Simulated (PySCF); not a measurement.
# CH₅NSSi: core binding energies at several levels of theory, part 2 of 4

PySCF 2.14.0. Atoms count from 0. The steps go on from the part before.

### Step 5. X-ray photoelectron lines: PBE0, X2C

Job settings and geometry (Å):

```
{"job": {"kind": "xps", "xc": "PBE0"}, "charge": 0, "multiplicity": 1}
N      2.068488     0.170683    -0.273788
C      1.049741     0.161271     0.489238
Si    -0.648707    -0.571884     0.063888
S     -2.204123     0.889939     0.293238
H      1.857560    -0.292071    -1.168738
H      1.167290     0.643228     1.479288
H     -0.542869    -1.090351    -1.336304
H     -1.026460    -1.666791     1.002961
H     -1.668985     1.755820    -0.596242
```

With the program's defaults for keys left out, this is: delta-SCF UKS PBE0, pcX-2 on the ionised atom, pcseg-1 elsewhere, spin-free X2C.

The log of the run:

```text
ground state, core basis on atom 0 (N), 120 functions
  cycle   1  E = -784.68500349  |g| = 3.51e-01
  cycle   2  E = -784.64268073  |g| = 5.63e-01
  cycle   3  E = -784.71718896  |g| = 9.36e-02
  cycle   4  E = -784.71922781  |g| = 2.77e-02
  cycle   5  E = -784.71943572  |g| = 3.23e-03
  cycle   6  E = -784.71943691  |g| = 1.08e-03
  cycle   7  E = -784.71943657  |g| = 2.17e-04
  E(ground) = -784.71894709 Eh
hole in N 1s of atom 0
  cycle   1  E = -769.14205700  |g| = 1.86e+00
  cycle   2  E = -767.44594423  |g| = 2.25e+00
  cycle   3  E = -769.49899369  |g| = 7.09e-01
  cycle   4  E = -769.79854092  |g| = 3.13e-01
  cycle   5  E = -769.84298810  |g| = 1.28e-01
  cycle   6  E = -769.85125839  |g| = 1.56e-02
  cycle   7  E = -769.85146153  |g| = 5.38e-03
  cycle   8  E = -769.85149606  |g| = 2.37e-03
  cycle   9  E = -769.85150382  |g| = 1.02e-03
  cycle  10  E = -769.85150692  |g| = 5.15e-04
  cycle  11  E = -769.85150689  |g| = 2.22e-04
  E(ion) = -769.85099839 Eh   <S^2> = 0.7722   hole on atom = 1.000   binding energy = 404.577 eV
ground state, core basis on atom 1 (C), 120 functions
  cycle   1  E = -784.71057540  |g| = 6.34e-02
  cycle   2  E = -784.71006834  |g| = 5.54e-02
  cycle   3  E = -784.71046292  |g| = 3.64e-02
  cycle   4  E = -784.71076196  |g| = 2.23e-03
  cycle   5  E = -784.71076367  |g| = 1.61e-04
  E(ground) = -784.71021694 Eh
hole in C 1s of atom 1
  cycle   1  E = -773.43755659  |g| = 1.51e+00
  cycle   2  E = -771.36625193  |g| = 2.12e+00
  cycle   3  E = -773.54759313  |g| = 8.27e-01
  cycle   4  E = -773.92042557  |g| = 4.29e-01
  cycle   5  E = -773.98540763  |g| = 1.91e-01
  cycle   6  E = -774.00141708  |g| = 3.29e-02
  cycle   7  E = -774.00208750  |g| = 1.18e-02
  cycle   8  E = -774.00226928  |g| = 5.06e-03
  cycle   9  E = -774.00235063  |g| = 3.63e-03
  cycle  10  E = -774.00242388  |g| = 1.76e-03
  cycle  11  E = -774.00244169  |g| = 6.92e-04
  cycle  12  E = -774.00244199  |g| = 2.26e-04
  E(ion) = -774.00189773 Eh   <S^2> = 0.8026   hole on atom = 1.000   binding energy = 291.388 eV
ground state, core basis on atom 2 (Si), 131 functions
  cycle   1  E = -784.77400094  |g| = 2.09e-01
  cycle   2  E = -784.77399835  |g| = 3.50e-02
  cycle   3  E = -784.77389412  |g| = 3.79e-02
  cycle   4  E = -784.77419267  |g| = 1.13e-02
  cycle   5  E = -784.77421965  |g| = 1.42e-03
  cycle   6  E = -784.77422157  |g| = 1.11e-04
  E(ground) = -784.77404328 Eh
hole in Si 1s of atom 2
  cycle   1  E = -715.88309594  |g| = 4.39e+00
  cycle   2  E = -716.00111723  |g| = 2.06e+00
  cycle   3  E = -716.43997221  |g| = 9.63e-01
  cycle   4  E = -716.85837210  |g| = 4.77e-01
  cycle   5  E = -716.94994781  |g| = 1.83e-01
  cycle   6  E = -716.96707709  |g| = 2.81e-02
  cycle   7  E = -716.96757812  |g| = 8.16e-03
  cycle   8  E = -716.96762172  |g| = 2.27e-03
  cycle   9  E = -716.96762378  |g| = 4.79e-04
  E(ion) = -716.96744070 Eh   <S^2> = 0.7521   hole on atom = 1.000   binding energy = 1845.112 eV
hole in Si 2p of atom 2
  cycle   1  E = -780.49381713  |g| = 1.23e+00
  cycle   2  E = -780.32665036  |g| = 1.12e+00
  cycle   3  E = -780.73000414  |g| = 4.29e-01
  cycle   4  E = -780.81681563  |g| = 1.57e-01
  cycle   5  E = -780.82589339  |g| = 6.03e-02
  cycle   6  E = -780.82800726  |g| = 8.06e-03
  cycle   7  E = -780.82805114  |g| = 1.97e-03
  cycle   8  E = -780.82805361  |g| = 7.46e-04
  cycle   9  E = -780.82805482  |g| = 2.75e-04
  E(ion) = -780.82789342 Eh   <S^2> = 0.7537   hole on atom = 1.002   binding energy = 107.380 eV
  2p3/2 = 107.140 eV   2p1/2 = 107.757 eV
ground state, core basis on atom 3 (S), 131 functions
  cycle   1  E = -784.84213985  |g| = 2.77e-01
  cycle   2  E = -784.84225646  |g| = 2.67e-02
  cycle   3  E = -784.84228571  |g| = 1.52e-02
  cycle   4  E = -784.84232611  |g| = 2.37e-03
  cycle   5  E = -784.84232787  |g| = 4.83e-04
  E(ground) = -784.84206428 Eh
hole in S 1s of atom 3
  cycle   1  E = -692.69772246  |g| = 5.13e+00
  cycle   2  E = -691.51960877  |g| = 2.44e+00
  cycle   3  E = -684.35733062  |g| = 2.84e+00
  cycle   4  E = -693.84524337  |g| = 3.33e-01
  cycle   5  E = -693.82181164  |g| = 4.11e-01
  cycle   6  E = -693.89667692  |g| = 7.73e-02
  cycle   7  E = -693.89971844  |g| = 1.66e-02
  cycle   8  E = -693.89987877  |g| = 5.00e-03
  cycle   9  E = -693.89989225  |g| = 1.05e-03
  cycle  10  E = -693.89989246  |g| = 3.89e-04
  E(ion) = -693.89955162 Eh   <S^2> = 0.7516   hole on atom = 1.000   binding energy = 2474.672 eV
hole in S 2p of atom 3
  cycle   1  E = -778.18726913  |g| = 1.51e+00
  cycle   2  E = -777.02126641  |g| = 1.67e+00
  cycle   3  E = -778.20313084  |g| = 8.70e-01
  cycle   4  E = -778.59125066  |g| = 1.90e-01
  cycle   5  E = -778.60369745  |g| = 1.54e-01
  cycle   6  E = -778.61494049  |g| = 3.40e-02
  cycle   7  E = -778.61552314  |g| = 7.06e-03
  cycle   8  E = -778.61555017  |g| = 1.20e-03
  cycle   9  E = -778.61555011  |g| = 4.72e-04
  E(ion) = -778.61519033 Eh   <S^2> = 0.7521   hole on atom = 1.001   binding energy = 169.442 eV
  2p3/2 = 169.138 eV   2p1/2 = 170.363 eV
```

Wall time 19 s (1 thread of Arm Neoverse V2, shared host); peak memory 0.5 GiB.

Binding energies by hole, beside the orbital energy of the ground state; the difference holds orbital relaxation and, for a density functional, its self-interaction error:

```
       hole  stands for                  environment  ΔSCF (eV; 2p as the shell's mean)  −ε (eV)   ⟨S²⟩
  N1s on N0          N0               imine nitrogen                             404.58    392.0  0.772
  C1s on C1          C1                   C=N carbon                             291.39    279.8  0.803
Si1s on Si2         Si2  silicon bonded to C, S, 2 H                            1845.11   1807.6  0.752
Si2p on Si2         Si2  silicon bonded to C, S, 2 H                             107.35    100.5  0.754
  S1s on S3          S3       sulfur bonded to Si, H                            2474.67   2430.1  0.752
  S2p on S3          S3       sulfur bonded to Si, H                             169.55    161.8  0.752
```

With the spin-orbit splitting: Si2 2p3/2 107.14, 2p1/2 107.76 eV; S3 2p3/2 169.14, 2p1/2 170.36 eV. The table gives each 2p level as the mean over the whole 2p shell (two parts 2p3/2, one part 2p1/2), which differs a little from the single hole in the log.

### Step 6. Core-electron binding energies: PBE, X2C

The job, as its differences from that of step 5:

```diff
@@ -1,2 +1,2 @@
-{"job": {"kind": "xps", "xc": "PBE0"}, "charge": 0, "multiplicity": 1}
+{"job": {"kind": "xps", "xc": "PBE"}, "charge": 0, "multiplicity": 1}
 N      2.068488     0.170683    -0.273788
```

Method: delta-SCF UKS PBE, pcX-2 on the ionised atom, pcseg-1 elsewhere, spin-free X2C.

The log of the run:

```text
ground state, core basis on atom 0 (N), 120 functions
  cycle   1  E = -784.61717971  |g| = 3.98e-01
  cycle   2  E = -784.48589835  |g| = 8.26e-01
  cycle   3  E = -784.64982509  |g| = 2.09e-01
  cycle   4  E = -784.66069034  |g| = 4.03e-02
  cycle   5  E = -784.66112982  |g| = 9.10e-03
  cycle   6  E = -784.66115908  |g| = 2.91e-03
  cycle   7  E = -784.66116297  |g| = 5.87e-04
  cycle   8  E = -784.66116494  |g| = 2.95e-04
  E(ground) = -784.66052882 Eh
hole in N 1s of atom 0
  cycle   1  E = -769.09791833  |g| = 1.87e+00
  cycle   2  E = -766.25136309  |g| = 2.77e+00
  cycle   3  E = -769.28875468  |g| = 8.31e-01
  cycle   4  E = -768.48900313  |g| = 1.13e+00
  cycle   5  E = -769.74536775  |g| = 2.68e-01
  cycle   6  E = -769.80386594  |g| = 7.77e-02
  cycle   7  E = -769.80719158  |g| = 3.43e-02
  cycle   8  E = -769.80797038  |g| = 1.46e-02
  cycle   9  E = -769.80807857  |g| = 1.31e-03
  cycle  10  E = -769.80807949  |g| = 6.24e-04
  cycle  11  E = -769.80807921  |g| = 5.53e-04
  cycle  12  E = -769.80807903  |g| = 1.09e-04
  E(ion) = -769.80742420 Eh   <S^2> = 0.7697   hole on atom = 1.000   binding energy = 404.174 eV
ground state, core basis on atom 1 (C), 120 functions
  cycle   1  E = -784.65178541  |g| = 7.82e-02
  cycle   2  E = -784.64978354  |g| = 9.79e-02
  cycle   3  E = -784.65094075  |g| = 6.88e-02
  cycle   4  E = -784.65203263  |g| = 9.69e-03
  cycle   5  E = -784.65205974  |g| = 5.63e-04
  cycle   6  E = -784.65205895  |g| = 2.57e-04
  E(ground) = -784.65134555 Eh
hole in C 1s of atom 1
  cycle   1  E = -773.39405176  |g| = 1.52e+00
  cycle   2  E = -770.58532019  |g| = 2.48e+00
  cycle   3  E = -772.64240456  |g| = 1.40e+00
  cycle   4  E = -773.80622372  |g| = 5.91e-01
  cycle   5  E = -773.86706453  |g| = 4.42e-01
  cycle   6  E = -773.95751283  |g| = 7.18e-02
  cycle   7  E = -773.96031223  |g| = 2.64e-02
  cycle   8  E = -773.96069100  |g| = 1.50e-02
  cycle   9  E = -773.96090079  |g| = 1.66e-03
  cycle  10  E = -773.96090339  |g| = 1.05e-03
  cycle  11  E = -773.96090605  |g| = 5.12e-04
  cycle  12  E = -773.96090574  |g| = 1.72e-04
  E(ion) = -773.96019096 Eh   <S^2> = 0.7758   hole on atom = 1.000   binding energy = 290.921 eV
ground state, core basis on atom 2 (Si), 131 functions
  cycle   1  E = -784.71595963  |g| = 2.67e-01
  cycle   2  E = -784.71568466  |g| = 5.66e-02
  cycle   3  E = -784.71436379  |g| = 8.92e-02
  cycle   4  E = -784.71599179  |g| = 3.38e-02
  cycle   5  E = -784.71625232  |g| = 5.01e-03
  cycle   6  E = -784.71626065  |g| = 4.61e-04
  E(ground) = -784.71604629 Eh
hole in Si 1s of atom 2
  cycle   1  E = -715.86133109  |g| = 4.42e+00
  cycle   2  E = -714.85987413  |g| = 2.73e+00
  cycle   3  E = -715.21382662  |g| = 1.68e+00
  cycle   4  E = -716.64212811  |g| = 7.98e-01
  cycle   5  E = -716.79108411  |g| = 5.42e-01
  cycle   6  E = -716.94524615  |g| = 1.14e-01
  cycle   7  E = -716.95322318  |g| = 5.33e-02
  cycle   8  E = -716.95519211  |g| = 1.45e-02
  cycle   9  E = -716.95531225  |g| = 2.21e-03
  cycle  10  E = -716.95531602  |g| = 8.31e-04
  cycle  11  E = -716.95531640  |g| = 9.24e-05
  E(ion) = -716.95510022 Eh   <S^2> = 0.7516   hole on atom = 1.000   binding energy = 1843.869 eV
hole in Si 2p of atom 2
  cycle   1  E = -780.44765434  |g| = 1.23e+00
  cycle   2  E = -779.56200823  |g| = 1.68e+00
  cycle   3  E = -780.44155351  |g| = 8.02e-01
  cycle   4  E = -780.73411606  |g| = 3.28e-01
  cycle   5  E = -780.76643213  |g| = 1.71e-01
  cycle   6  E = -780.78412190  |g| = 3.81e-02
  cycle   7  E = -780.78512515  |g| = 1.21e-02
  cycle   8  E = -780.78520995  |g| = 2.78e-03
  cycle   9  E = -780.78521380  |g| = 8.68e-04
  cycle  10  E = -780.78521519  |g| = 1.16e-04
  E(ion) = -780.78502909 Eh   <S^2> = 0.7522   hole on atom = 1.002   binding energy = 106.968 eV
  2p3/2 = 106.717 eV   2p1/2 = 107.342 eV
ground state, core basis on atom 3 (S), 131 functions
  cycle   1  E = -784.78449568  |g| = 3.54e-01
  cycle   2  E = -784.78455948  |g| = 4.54e-02
  cycle   3  E = -784.78450538  |g| = 3.73e-02
  cycle   4  E = -784.78482113  |g| = 1.05e-02
  cycle   5  E = -784.78484049  |g| = 6.76e-03
  cycle   6  E = -784.78484850  |g| = 9.23e-04
  cycle   7  E = -784.78484969  |g| = 1.45e-04
  E(ground) = -784.78448981 Eh
hole in S 1s of atom 3
  cycle   1  E = -692.68172578  |g| = 5.17e+00
  cycle   2  E = -690.49009314  |g| = 2.92e+00
  cycle   3  E = -679.42066160  |g| = 3.85e+00
  cycle   4  E = -693.52587839  |g| = 8.43e-01
  cycle   5  E = -693.46134703  |g| = 9.40e-01
  cycle   6  E = -693.86129356  |g| = 2.41e-01
  cycle   7  E = -693.88978743  |g| = 7.37e-02
  cycle   8  E = -693.89321822  |g| = 1.95e-02
  cycle   9  E = -693.89343298  |g| = 4.25e-03
  cycle  10  E = -693.89344254  |g| = 1.14e-03
  cycle  11  E = -693.89344301  |g| = 4.38e-04
  E(ion) = -693.89300395 Eh   <S^2> = 0.7512   hole on atom = 1.000   binding energy = 2473.283 eV
hole in S 2p of atom 3
  cycle   1  E = -778.14274521  |g| = 1.53e+00
  cycle   2  E = -775.85485784  |g| = 2.03e+00
  cycle   3  E = -775.71987569  |g| = 1.82e+00
  cycle   4  E = -778.42340242  |g| = 5.31e-01
  cycle   5  E = -778.42127650  |g| = 5.48e-01
  cycle   6  E = -778.57114336  |g| = 7.91e-02
  cycle   7  E = -778.57390489  |g| = 3.63e-02
  cycle   8  E = -778.57466828  |g| = 9.77e-03
  cycle   9  E = -778.57471580  |g| = 2.07e-03
  cycle  10  E = -778.57471821  |g| = 6.13e-04
  cycle  11  E = -778.57471745  |g| = 1.42e-04
  E(ion) = -778.57425033 Eh   <S^2> = 0.7513   hole on atom = 1.001   binding energy = 168.989 eV
  2p3/2 = 168.706 eV   2p1/2 = 169.945 eV
```

Wall time 11 s (1 thread of Arm Neoverse V2, shared host); peak memory 0.5 GiB.

Binding energies by hole, beside the orbital energy of the ground state; the difference holds orbital relaxation and, for a density functional, its self-interaction error:

```
       hole  stands for                  environment  ΔSCF (eV; 2p as the shell's mean)  −ε (eV)   ⟨S²⟩
  N1s on N0          N0               imine nitrogen                             404.17    381.1  0.770
  C1s on C1          C1                   C=N carbon                             290.92    270.5  0.776
Si1s on Si2         Si2  silicon bonded to C, S, 2 H                            1843.87   1784.3  0.752
Si2p on Si2         Si2  silicon bonded to C, S, 2 H                             106.93     94.9  0.752
  S1s on S3          S3       sulfur bonded to Si, H                            2473.28   2403.2  0.751
  S2p on S3          S3       sulfur bonded to Si, H                             169.12    155.1  0.751
```

With the spin-orbit splitting: Si2 2p3/2 106.72, 2p1/2 107.34 eV; S3 2p3/2 168.71, 2p1/2 169.95 eV. The table gives each 2p level as the mean over the whole 2p shell (two parts 2p3/2, one part 2p1/2), which differs a little from the single hole in the log.

[end of part 2 of 4]
